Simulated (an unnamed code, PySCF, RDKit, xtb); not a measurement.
**CH3SeSi−: a search for the lowest isomer**

Only the formula CH3SeSi− is given (charge -1). Aim: find the structure of lowest free energy at 298.15 K, then its properties.

Plan: many cheap relaxations first (GFN2-xTB), then density-functional screening, relaxation at B3LYP-D3(BJ)/def2-SVPD, vibrations and a final energy. The numbers are computed, not measured.

7 further runs of the same task are left out: 7 set aside as unsound or not needed.

## (1) Candidates

All bonding patterns within simple valence rules are listed by program: one Lewis structure each, at most two rings and one unusual centre or charged pair. O–O, O–halogen and N–halogen bonds and N–N–N chains are not drawn. That gives 27 candidates.

c040 [CH-]1[SiH2][Se]1; c055 [SiH]C[Se-]; c066 C1=[SeH][SiH-]1; c088 [C-]#[SiH-][SeH2+]; c134 C[Si-]=[Se]; c160 [C-]#[Se][SiH3]; c268 [SiH]C[Se-] (triplet); c304 [SiH2]=[C-][SeH]; c320 C=[Se]=[SiH-]; c323 C=[SeH]#[Si-]; c349 [CH][SiH2][Se-] (triplet); c389 [CH-]=[Si-][SeH2+]; c396 [SiH-]=C[SeH]; c399 [SiH3][C-]=[Se]; c462 C#[SeH]=[SiH-]; c570 C#[Se][SiH2-]; c635 C=[Si-][SeH]; c651 [CH][SiH2][Se-]; c658 C[Se]#[Si-]; c695 [CH-]=[SiH][SeH]; c727 C=[SiH][Se-]; c759 [SiH-]=[C-][SeH2+]; c766 C1[SiH-][Se]1; c771 [SiH2]=C[Se-]; c816 C1[Si-]=[SeH]1; c877 [C-]#[SeH]=[SiH2]; c987 [C-]1=[SeH][SiH2]1.

Candidates are built by distance geometry, with a force field where one applies, in up to four conformers (letters a to d). 10 starts with atoms placed at random are added, to find patterns that the rules miss.

## (2) Cheap relaxation of all starts

All 39 starts are relaxed the same way. One of them, c682 (atoms placed at random), in full:

The input, start.xyz:

```xyz
6
c682
C      0.320140    -0.355950     0.932590
Se    -1.333010     0.056870     0.025070
Si     0.867290     0.391320    -0.547270
H     -0.546870     1.396350    -0.243310
H     -0.335100     0.073860    -0.902150
H     -0.557260    -0.935930     0.648220
```

Launch:

```
xtb start.xyz --gfn 2 --opt --chrg -1
```

Output (excerpt; [...] marks lines left out):

```text
* xtb version 6.7.1
[...]
          :  # basis functions                  27          :
[...]
          :  # electrons                        18          :
[...]
          :  Hamiltonian                  GFN2-xTB          :
[...]
          :  net charge                         -1          :
          :  unpaired electrons                  0          :
[...]
   *** convergence criteria satisfied after 17 iterations ***
[...]
   *** GEOMETRY OPTIMIZATION CONVERGED AFTER 26 ITERATIONS ***
[...]
   *** convergence criteria satisfied after 3 iterations ***
[...]
         ::                     SUMMARY                     ::
         :::::::::::::::::::::::::::::::::::::::::::::::::::::
         :: total energy              -8.657570855602 Eh    ::
         :: gradient norm              0.000392782792 Eh/a0 ::
         :: HOMO-LUMO gap              2.661201388196 eV    ::
         ::.................................................::
         :: SCC energy                -8.700438442173 Eh    ::
         :: -> isotropic ES            0.104206829384 Eh    ::
         :: -> anisotropic ES         -0.020640826858 Eh    ::
         :: -> anisotropic XC         -0.009557301118 Eh    ::
         :: -> dispersion             -0.004789495203 Eh    ::
         :: repulsion energy           0.042867586571 Eh    ::
         :: add. restraining           0.000000000000 Eh    ::
         :: total charge              -1.000000000000 e     ::
         :::::::::::::::::::::::::::::::::::::::::::::::::::::
[...]
         9        2.0000           -0.1342793              -3.6539 (HOMO)
        10                         -0.0364819              -0.9927 (LUMO)
[...]
          | TOTAL ENERGY               -8.657570855602 Eh   |
          | GRADIENT NORM               0.000392782792 Eh/α |
          | HOMO-LUMO GAP               2.661201388196 eV   |
           -------------------------------------------------
[...]
```

## (3) The minima found

35 of the 39 relaxations converged; 14 ended on a minimum already found. 21 distinct structures remain:

```tsv
label	start	SMILES after	spin	energy (kcal/mol)	note
c877a	drawn	[C][SeH3][Si] ‡	singlet	0.0	bonds changed
c134a	drawn and random	C[Si-]=[Se]	singlet	5986.3	
c727a	drawn and random	C=[SiH][Se-]	singlet	5992.6	
c601	random and drawn	C1[SiH-][Se]1	singlet	6018.5	
c771a	drawn	[SiH2]=C[Se-]	singlet	6028.4	
c651a	drawn	[CH-]1[SiH2][Se]1	singlet	6030.4	bonds changed
c389a	drawn	[CH2][Si].[SeH] ‡	singlet	6034.4	loosely bound
c399a	drawn	[SiH3][C-]=[Se]	singlet	6048.2	
c695a	drawn and random	[CH-]=[SiH][SeH]	singlet	6054.0	
c244	random	[CH3][Se][Si] ‡	singlet	6057.5	
c349b	drawn	[CH][SiH2][Se-]	triplet	6061.5	
c268a	drawn	[SiH]C[Se-]	triplet	6064.1	
c816a	drawn	[CH2]1[Si][Se]1.[H] ‡	singlet	6065.4	fell apart
c349a	drawn	[CH][SiH2][Se-]	triplet	6066.4	
c304a	drawn	[SiH2]=[C-][SeH]	singlet	6075.2	
c682	random	[CH]1[SiH][SeH]1 ‡	singlet	6078.1	
c066a	drawn	[CH]1[SiH][SeH]1 ‡	singlet	6078.7	
c396a	drawn	[SiH-]=C[SeH]	singlet	6082.5	
c759a	drawn	[C]1[SiH2][Se]1.[H] ‡	singlet	6087.3	loosely bound
c088a	drawn	[C][SiH2].[SeH] ‡	singlet	6098.3	loosely bound
c152	random	[C]1[Si][SeH3]1 ‡	singlet	6120.1
```

‡ marks the bonded skeleton alone, with all bonds drawn single: no Lewis structure was assigned that passes a check against the bond lengths.

A lead this large points to a spurious tight-binding solution for c877a, so the column means little.

GFN2-xTB has no spin polarisation, so it can't rank spin states and is rough for open shells.

## (4) Screening with a density functional

A choice of the minima (the low ones first, few conformers of a pattern, up to a cap) and the lowest that fell apart get a single point at r2SCAN-D4/def2-SVPD on the tight-binding geometry, and one at HF/STO-3G for comparison. The lowest singlets are also tried as triplets at the same geometry (label ending in t). The first, c877a:

The input, input.yaml:

```yaml
crystal:
  periodic: [false, false, false]
  atoms:
    - {symbol: C, position_ang: [0.442805, 0.258383, 3.150729]}
    - {symbol: Se, position_ang: [0.238956, -0.929680, 2.723150]}
    - {symbol: Si, position_ang: [-0.717229, -2.076151, 2.220108]}
    - {symbol: H, position_ang: [1.605520, -0.964359, 2.874130]}
    - {symbol: H, position_ang: [0.131543, -1.305015, 4.029043]}
    - {symbol: H, position_ang: [0.436526, -0.435719, 1.468219]}
basis:
  gaussian:
    orbitals: def2-SVPD
total_charge: -1
hamiltonian:
  xc: r2scan
  dispersion: d4
scf:
  lower_state_search: off
```

Launch:

```
dft run input.yaml --threads 2 --pin off --max-ram 4350MiB --events-out events.jsonl --progress --plain --runs-dir runs
```

Output (excerpt; [...] marks lines left out):

```text
Warning: RAYON_NUM_THREADS=2 ignored (pool sized by the plan → 2); use --threads N
Functional definition: r2SCAN
  name "r2SCAN"
[...]
1040 factors; their error is unknown
[...]
mean field -74267.07197200 eV, -2729.2645549417 hartree, gradient 2.0e-6 eV, S^2 0.000000; 0 other end points of the search recorded, 0 dependent functions left out
reference -74267.07198708 eV, -2729.2645554958 hartree; 29, 29 occupied and 80, 80 virtual orbitals, 1040 factors
Total energy: -74267.11715411 eV, -2729.2662153535 hartree
Checks for a lower state left out: stability, starts, cluster_reference, orbital_swaps, neighbouring_geometries, increment
```

Wall time 2.1 s (2 threads of Arm Neoverse V1, shared host).

Relative energies in kcal/mol, each column from its lowest structure that stays in one piece:

```tsv
label	SMILES	spin	GFN2-xTB	HF/STO-3G	r2SCAN-D4/def2-SVPD
c134a	C[Si-]=[Se]	singlet	5986.3	0.0	0.0
c727a	C=[SiH][Se-]	singlet	5992.6	25.3	3.3
c601	C1[SiH-][Se]1	singlet	6018.5	7.4	22.7
c134at	C[Si-]=[Se]	triplet	–	–	27.4
c727at	C=[SiH][Se-]	triplet	–	–	63.3
c601t	C1[SiH-][Se]1	triplet	–	–	80.1
c816a	[CH2]1[Si][Se]1.[H] ‡	singlet	6065.4	165.2	92.1
c877a	[C][SeH3][Si] ‡	singlet	0.0	1117.1	808.2
```

‡ marks the bonded skeleton alone, with all bonds drawn single: no Lewis structure was assigned that passes a check against the bond lengths.

## (5) A second chance for lost patterns

Some ordinary bonding patterns rearranged or fell apart under GFN2-xTB. Their starts are relaxed at r2SCAN-D4/def2-SVPD instead (label ending in r). The first, c635ar:

The input, input.yaml:

```yaml
crystal:
  periodic: [false, false, false]
  atoms:
    - symbol: C
      position_ang: [0.525865, -0.743128, 3.996320]
    - symbol: Se
      position_ang: [0.606560, -0.839278, 0.534947]
    - symbol: Si
      position_ang: [0.953549, -1.663400, 2.662815]
    - symbol: H
      position_ang: [0.078577, 0.262183, 3.825307]
    - symbol: H
      position_ang: [0.697748, -1.063591, 5.011267]
    - symbol: H
      position_ang: [-0.808910, -1.469160, 0.534667]
basis:
  gaussian: {orbitals: def2-SVPD}
total_charge: -1
hamiltonian: {xc: {name: r2SCAN}, dispersion: d4}
scf: {lower_state_search: off}
relax: {f_tol: 0.01}
```

Launch:

```
dft run input.yaml --threads 2 --pin off --max-ram 4350MiB --events-out events.jsonl --progress --plain --runs-dir runs
```

Output (excerpt; [...] marks lines left out):

```text
Warning: RAYON_NUM_THREADS=2 ignored (pool sized by the plan → 2); use --threads N
[...]
[... 2 set-up lines as earlier in the session ...]
[...]
1040 factors; their error is unknown
[...]
mean field -74300.16632327 eV, -2730.4807499185 hartree, gradient 7.2e-6 eV, S^2 0.000000; 0 other end points of the search recorded, 0 dependent functions left out
[...]
reference -74300.16633869 eV, -2730.4807504854 hartree; 29, 29 occupied and 80, 80 virtual orbitals, 1040 factors
[...]
Atom 2 at     0.537450    -1.947144     2.794096 Å, force    -0.000097     0.000379     0.001389 eV/Å
Atom 3 at     0.371398     0.390941     3.919762 Å, force     0.000094    -0.000804    -0.000235 eV/Å
Atom 4 at     0.878287    -0.969910     5.042121 Å, force     0.000143    -0.000542    -0.000835 eV/Å
Atom 5 at    -0.172491    -1.712722    -0.083709 Å, force     0.000329     0.000700     0.000481 eV/Å
Dipole moment:    -0.196541     0.287486    -0.624414 e Å
Checks for a lower state left out: stability, starts, cluster_reference, orbital_swaps, neighbouring_geometries, increment
```

Run time: 33 s. Hardware: 2 threads of Arm Neoverse V1, shared host.

Energies at r2SCAN-D4/def2-SVPD after that relaxation, from the lowest structure of the screen (which was not relaxed at this level):

```tsv
label	SMILES	spin	energy (kcal/mol)
c635ar	C=[Si-][SeH]	singlet	26.1
```

## (6) Third filter: density-functional geometries

3 candidates are relaxed at B3LYP-D3(BJ)/def2-SVPD (chosen among the lowest in one piece). The first, c134a:

The input, input.yaml:

```yaml
crystal:
  periodic: [false, false, false]
  atoms:
    - symbol: C
      position_ang: [0.820180, -0.438340, 2.833756]
    - symbol: Se
      position_ang: [-1.735718, -2.518428, 2.578128]
    - symbol: Si
      position_ang: [0.459643, -2.224995, 2.203228]
    - symbol: H
      position_ang: [0.597083, -0.352775, 3.896938]
    - symbol: H
      position_ang: [1.866384, -0.162353, 2.686324]
    - symbol: H
      position_ang: [0.203812, 0.291256, 2.309556]
basis:
  gaussian:
    orbitals: def2-SVPD
relax:
  f_tol: 0.003
total_charge: -1
hamiltonian:
  xc: {name: B3LYP}
  dispersion: d3bj
scf:
  lower_state_search: off
```

Launch:

```
dft run input.yaml --threads 2 --pin off --max-ram 4350MiB --events-out events.jsonl --progress --plain --runs-dir runs
```

Output:

```text
Warning: RAYON_NUM_THREADS=2 ignored (pool sized by the plan → 2); use --threads N
The last accepted step is kept in runs//last_step.txt (removed where the run ends without a failure and the disk answers)
Functional definition: B3LYP
  name "B3LYP"
  parameter a0 = 0.2
  parameter ax = 0.72
  parameter ac = 0.81
  exchange = (1 - a0 - ax)*slater_x + ax*b88_x + a0*exact_x
  correlation = (1 - ac)*vwn_rpa_c + ac*lyp_c
these checks for a lower state are left out or cut short: stability, starts, cluster_reference, orbital_swaps, neighbouring_geometries, increment
1120 factors; integrals over basis functions are off by at most 2.4e-4 eV
mean field evaluation 1: about -74302.8899 eV, gradient 3.0e1 eV
mean field evaluation 2: about -74299.8314 eV, gradient 4.1e1 eV
mean field evaluation 4: about -74305.2587 eV, gradient 2.4e0 eV
mean field evaluation 8: about -74305.2799 eV, gradient 1.7e-2 eV
mean field evaluation 16: about -74305.2799 eV, gradient 3.2e-6 eV
mean field -74305.27986134 eV, -2730.6686689766 hartree, gradient 3.2e-6 eV, S^2 0.000000; 0 other end points of the search recorded, 0 dependent functions left out
the calculation of the forces begins
reference -74305.28008801 eV, -2730.6686773067 hartree; 29, 29 occupied and 80, 80 virtual orbitals, 1120 factors
relax step   1: F+E_penalty+E_count = -74305.54442813 eV  Δ(F+E_penalty+E_count) = +0.000e0 eV  max|allowed force component| = 5.318e-1 eV/Å  Δτ_max = 0.0000 Å  (14 SCF iters, accepted)
these checks for a lower state are left out or cut short: stability, starts, cluster_reference, orbital_swaps, neighbouring_geometries, increment
1120 factors; integrals over basis functions are off by at most 2.2e-4 eV
mean field -74305.30062517 eV, -2730.6694320332 hartree, gradient 1.6e-6 eV, S^2 0.000000; 0 other end points of the search recorded, 0 dependent functions left out
the calculation of the forces begins
reference -74305.30085222 eV, -2730.6694403771 hartree; 29, 29 occupied and 80, 80 virtual orbitals, 1120 factors
relax step   2: F+E_penalty+E_count = -74305.56659739 eV  Δ(F+E_penalty+E_count) = -2.217e-2 eV  max|allowed force component| = 2.264e-1 eV/Å  Δτ_max = 0.0346 Å  (19 SCF iters, accepted)
these checks for a lower state are left out or cut short: stability, starts, cluster_reference, orbital_swaps, neighbouring_geometries, increment
1120 factors; integrals over basis functions are off by at most 2.2e-4 eV
mean field -74305.30638699 eV, -2730.6696437762 hartree, gradient 1.8e-6 eV, S^2 0.000000; 0 other end points of the search recorded, 0 dependent functions left out
the calculation of the forces begins
reference -74305.30661404 eV, -2730.6696521204 hartree; 29, 29 occupied and 80, 80 virtual orbitals, 1120 factors
relax step   3: F+E_penalty+E_count = -74305.57084887 eV  Δ(F+E_penalty+E_count) = -4.251e-3 eV  max|allowed force component| = 5.020e-2 eV/Å  Δτ_max = 0.0208 Å  (19 SCF iters, accepted)
[... 6 lines left out ...]
relax step   4: F+E_penalty+E_count = -74305.57120746 eV  Δ(F+E_penalty+E_count) = -3.586e-4 eV  max|allowed force component| = 9.925e-3 eV/Å  Δτ_max = 0.0080 Å  (20 SCF iters, accepted)
[... 5 lines left out ...]
relax step   5: F+E_penalty+E_count = -74305.57121635 eV  Δ(F+E_penalty+E_count) = -8.887e-6 eV  max|allowed force component| = 4.047e-3 eV/Å  Δτ_max = 0.0009 Å  (12 SCF iters, accepted)
[... 5 lines left out ...]
relax step   6: F+E_penalty+E_count = -74305.57121488 eV  Δ(F+E_penalty+E_count) = +1.471e-6 eV  max|allowed force component| = 9.357e-3 eV/Å  Δτ_max = 0.0014 Å  (14 SCF iters, rejected (line search))
these checks for a lower state are left out or cut short: stability, starts, cluster_reference, orbital_swaps, neighbouring_geometries, increment
1120 factors; integrals over basis functions are off by at most 2.2e-4 eV
mean field -74305.30629985 eV, -2730.6696405741 hartree, gradient 2.0e-6 eV, S^2 0.000000; 0 other end points of the search recorded, 0 dependent functions left out
the calculation of the forces begins
reference -74305.30652693 eV, -2730.6696489191 hartree; 29, 29 occupied and 80, 80 virtual orbitals, 1120 factors
relax step   7: F+E_penalty+E_count = -74305.57121874 eV  Δ(F+E_penalty+E_count) = -2.390e-6 eV  max|allowed force component| = 4.717e-4 eV/Å  Δτ_max = 0.0007 Å  (13 SCF iters, accepted)
Total energy: -74305.57144582 eV, -2730.6793845086 hartree
Atom 0 at     0.827131    -0.435679     2.832318 Å, force    -0.000034    -0.000329    -0.000332 eV/Å
Atom 1 at    -1.720639    -2.501460     2.581641 Å, force    -0.000089     0.000328     0.000044 eV/Å
Atom 2 at     0.448854    -2.257829     2.192958 Å, force     0.000126     0.000045     0.000127 eV/Å
Atom 3 at     0.584315    -0.356015     3.906611 Å, force    -0.000040    -0.000176    -0.000129 eV/Å
Atom 4 at     1.884717    -0.148664     2.688067 Å, force     0.000160     0.000472     0.000150 eV/Å
Atom 5 at     0.187006     0.294013     2.306335 Å, force    -0.000122    -0.000340     0.000139 eV/Å
Dipole moment:     0.026826     0.289876     0.109128 e Å
Checks for a lower state left out: stability, starts, cluster_reference, orbital_swaps, neighbouring_geometries, increment
```

Wall time 14 s (2 threads of Arm Neoverse V1, shared host).

Energy change by step (eV): 0.0000, -0.0222, -0.0264, -0.0268, -0.0268, -0.0268, -0.0268.

After the run. Bond lengths: C1–Si3 1.968 Å, Se2–Si3 2.217 Å, C1–H4 1.104 Å, C1–H5 1.105 Å, C1–H6 1.104 Å. Angles: C1–Si3–Se2 103.5°, Si3–C1–H4 109.9°, Si3–C1–H5 112.5°, Si3–C1–H6 110.2°, H4–C1–H5 108.6°, H4–C1–H6 106.8°, H5–C1–H6 108.7°.

## (7) After refinement

```tsv
label	spin	r2SCAN-D4/def2-SVPD (kcal/mol)	B3LYP-D3(BJ)/def2-SVPD, relaxed (kcal/mol)	time
c134a	singlet	0.0	0.0	14 s
c727a	singlet	3.3	4.5	14 s
c601	singlet	22.7	23.9	12 s
```

c134a: Bond lengths: C1–Si3 1.968 Å, Se2–Si3 2.217 Å, C1–H4 1.104 Å, C1–H5 1.105 Å, C1–H6 1.104 Å. Angles: C1–Si3–Se2 103.5°, Si3–C1–H4 109.9°, Si3–C1–H5 112.5°, Si3–C1–H6 110.2°, H4–C1–H5 108.6°, H4–C1–H6 106.8°, H5–C1–H6 108.7°.

c727a: Bond lengths: C1–Si3 1.735 Å, Se2–Si3 2.182 Å, C1–H4 1.093 Å, C1–H5 1.095 Å, Si3–H6 1.505 Å. Angles: C1–Si3–Se2 132.7°, C1–Si3–H6 110.9°, Se2–Si3–H6 116.3°, Si3–C1–H4 124.1°, Si3–C1–H5 119.9°, H4–C1–H5 116.0°.

c601: Bond lengths: C1–Se2 2.016 Å, C1–Si3 1.931 Å, Se2–Si3 2.467 Å, C1–H4 1.097 Å, Si3–H5 1.550 Å, C1–H6 1.096 Å. Angles: C1–Se2–Si3 49.8°, Se2–C1–Si3 77.3°, C1–Si3–Se2 52.9°, Se2–C1–H4 111.2°, Se2–C1–H6 110.3°, Si3–C1–H4 121.1°, Si3–C1–H6 118.9°, C1–Si3–H5 95.3°, Se2–Si3–H5 96.2°, H4–C1–H6 111.9°.

## (8) Harmonic analysis of the finalists

The lowest few in one piece go on as finalists. Harmonic vibrations at B3LYP-D3(BJ)/def2-SVPD test each finalist and give the zero-point energy and the thermal terms. The first, c134a:

The input, input.yaml:

```yaml
crystal:
  periodic: [false, false, false]
  atoms:
    - symbol: C
      position_ang: [0.827131, -0.435679, 2.832318]
    - symbol: Se
      position_ang: [-1.720639, -2.501460, 2.581641]
    - symbol: Si
      position_ang: [0.448854, -2.257829, 2.192958]
    - symbol: H
      position_ang: [0.584315, -0.356015, 3.906611]
    - symbol: H
      position_ang: [1.884717, -0.148664, 2.688067]
    - symbol: H
      position_ang: [0.187006, 0.294013, 2.306335]
basis:
  gaussian:
    orbitals: def2-SVPD
scf:
  lower_state_search: off
phonons: {}
total_charge: -1
hamiltonian:
  xc: {name: B3LYP}
  dispersion: d3bj
```

Launch:

```
dft run input.yaml --threads 2 --pin off --max-ram 4350MiB --events-out events.jsonl --progress --plain --runs-dir runs
```

Output (excerpt; [...] marks lines left out):

```text
Warning: RAYON_NUM_THREADS=2 ignored (pool sized by the plan → 2); use --threads N
[... 2 set-up lines as earlier in the session ...]
[...]
1120 factors; integrals over basis functions are off by at most 2.2e-4 eV
[...]
mean field -74305.30629813 eV, -2730.6696405107 hartree, gradient 3.1e-6 eV, S^2 0.000000; 0 other end points of the search recorded, 0 dependent functions left out
[...]
reference -74305.30652508 eV, -2730.6696488509 hartree; 29, 29 occupied and 80, 80 virtual orbitals, 1120 factors
[...]
WARN: phonons: modes at or below zero, which the zero-point energy, F, S and C_V leave out: 1, the lowest at -28.85 cm⁻¹. A minimum has none, and a first-order saddle one
[...]
Atom 3 at     0.584315    -0.356015     3.906611 Å, force    -0.000037    -0.000171    -0.000121 eV/Å
Atom 4 at     1.884717    -0.148664     2.688067 Å, force     0.000147     0.000472     0.000152 eV/Å
Atom 5 at     0.187006     0.294013     2.306335 Å, force    -0.000117    -0.000335     0.000139 eV/Å
Dipole moment:     0.026826     0.289876     0.109128 e Å
Vibrations: -28.85 202.39 437.52 567.54 582.42 743.55 1179.78 1399.97 1410.40 2969.34 3053.99 3068.66 cm⁻¹, zero-point energy 0.968041 eV
Checks for a lower state left out: stability, starts, cluster_reference, orbital_swaps, neighbouring_geometries, increment
```

Wall time 63 s (2 threads of Arm Neoverse V1, shared host).

## (9) c134a is a saddle point: moving off it

The lowest mode of c134a is imaginary, 29i cm⁻¹. The structure is pushed 0.25 Å along it and relaxed again.

The input, input.yaml:

```yaml
crystal:
  periodic: [false, false, false]
  atoms:
    - {symbol: C, position_ang: [0.829377, -0.434648, 2.814692]}
    - {symbol: Se, position_ang: [-1.728794, -2.493366, 2.577341]}
    - {symbol: Si, position_ang: [0.445781, -2.264504, 2.201177]}
    - {symbol: H, position_ang: [0.814282, -0.440419, 3.959482]}
    - {symbol: H, position_ang: [1.833260, -0.062880, 2.475573]}
    - {symbol: H, position_ang: [0.021500, 0.283394, 2.482051]}
basis:
  gaussian:
    orbitals: def2-SVPD
total_charge: -1
scf:
  lower_state_search: "off"
hamiltonian:
  xc: {name: B3LYP}
  dispersion: d3bj
relax:
  f_tol: 0.003
```

Launch:

```
dft run input.yaml --threads 2 --pin off --max-ram 4350MiB --events-out events.jsonl --progress --plain --runs-dir runs
```

Output (excerpt; [...] marks lines left out):

```text
Warning: RAYON_NUM_THREADS=2 ignored (pool sized by the plan → 2); use --threads N
[...]
[... 2 set-up lines as earlier in the session ...]
[...]
1120 factors; integrals over basis functions are off by at most 3.0e-4 eV
[...]
mean field -74305.26645361 eV, -2730.6681762514 hartree, gradient 3.5e-6 eV, S^2 0.000000; 0 other end points of the search recorded, 0 dependent functions left out
[...]
Atom 2 at     0.445221    -2.261017     2.204365 Å, force    -0.000405    -0.000702     0.000104 eV/Å
Atom 3 at     0.819841    -0.429682     3.927071 Å, force     0.000290     0.000074     0.000013 eV/Å
Atom 4 at     1.812003    -0.070818     2.486361 Å, force     0.000041    -0.000177    -0.000203 eV/Å
Atom 5 at     0.044296     0.279625     2.496867 Å, force     0.000009     0.000227     0.000150 eV/Å
Dipole moment:     0.026344     0.291177     0.104802 e Å
Checks for a lower state left out: stability, starts, cluster_reference, orbital_swaps, neighbouring_geometries, increment
```

Run time: 12 s. Hardware: 2 threads of Arm Neoverse V1, shared host.

The energy changes by -0.00 kcal/mol.

## (10) Zero-point energy and free-energy terms

At 298.15 K and 1 atm, ideal gas, rigid rotor and harmonic oscillator:

```tsv
label	SMILES	spin	point group	lowest mode (cm⁻¹)	zero-point (kcal/mol)	G − E (kcal/mol)
c134a	C[Si-]=[Se]	singlet	C1	29	22.4	3.0
c727a	C=[SiH][Se-]	singlet	Cs	214	20.7	3.1
c601	C1[SiH-][Se]1	singlet	C1	272	21.2	3.3
```

Chiral structures get −RT ln 2 for their mirror image.

[end of part 1 of 2]
